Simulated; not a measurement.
# CH3ClFSi, SMILES [CH2][SiH](F)Cl: a ladder of methods at one geometry

Program: the Python package of the program (0.2.0).

Notebook, run cell by cell (the value of a cell's last expression is shown):

**Cell 1**
```python
from pathlib import Path

import dft as az
import numpy as np
```

**Cell 2**
```python
geometry_ang = [
    ("C", (-0.836, 0.4759, 0.4241)),
    ("Si", (0.6287, -0.2202, -0.2074)),
    ("F", (1.0686, 0.5785, -1.5265)),
    ("Cl", (0.1457, -2.1064, -0.7024)),
    ("H", (-1.3778, 1.2679, -0.1986)),
    ("H", (-1.3017, 0.1986, 1.3478)),
    ("H", (1.7336, -0.2623, 0.8173)),
]
mol = az.Crystal.molecule()
for symbol, xyz in geometry_ang:
    mol = mol.atom(symbol, xyz)
```

**Cell 3**
```python
setup = mol.calculation().basis(gaussian="def2-SVP").spin("collinear", total=1)
```

**Cell 4**
```python
print("functional    E (Ha)        dipole (D)   HOMO (eV)  LUMO (eV)")
for name in ["hse06", "blyp", "pbe0", "b3lyp", "cam_b3lyp"]:
    report = setup.functional(name).forces().orbitals().run(threads=1, runs_dir="runs").report
    lines = Path(report["orbitals_path"]).read_text().splitlines()
    field_of = lambda key: [line.split("=")[1].strip() for line in lines if line.startswith(key)]
    orbitals = [(27.211386 * float(e), s, float(n)) for e, s, n in zip(field_of("Ene="), field_of("Spin="), field_of("Occup="))]
    homo = max(e for e, _, n in orbitals if n > 0.5)
    lumo = min(e for e, _, n in orbitals if n < 0.5)
    dipole = 4.803205 * np.linalg.norm(report["charge_distribution"]["dipole_moment_e_ang"])
    print(f"{name:10s} {report['free_energy_ev'] / 27.211386246:14.6f} {dipole:9.3f} {homo:11.3f} {lumo:10.3f}")
```
Output:
```text
functional    E (Ha)        dipole (D)   HOMO (eV)  LUMO (eV)
hse06         -888.709052     1.841      -7.177     -3.194
blyp          -889.096926     1.570      -5.797     -3.885
pbe0          -888.729662     1.847      -7.587     -2.799
b3lyp         -889.177741     1.755      -7.159     -3.154
cam_b3lyp     -889.115908     1.826      -8.851     -1.663
```

Caveats:
- These settings explore the input space; basis and method may be short of convergence.
- The geometry is a force-field or estimated start, not a minimum of this method, and the basis set is short of its limit. A lower total doesn't mark the better method: functionals have no common bound, and MP2 and coupled cluster aren't variational.
- The species is open-shell (spin multiplicity 2).
- b3lyp holds the VWN-RPA fit, as in Gaussian; the form of ORCA and Turbomole is b3lyp5.
- Levels such as HOMO and LUMO are orbital energies: with these approximate functionals they aren't the ionisation energy and electron affinity, and their gap isn't the fundamental gap.
- hse06 follows the composition of plane-wave codes, whose totals differ by tens of mHa, up to about 0.1 Ha, from the form usual in Gaussian-basis programs (wpbeh).
- Finished in 19 s on 1 thread of Intel(R) Xeon(R) Platinum 8488C (Sapphire Rapids) (shared host), peak memory 0.3 GiB.

(Lines on the test bed's own set-up are left out of the output.)
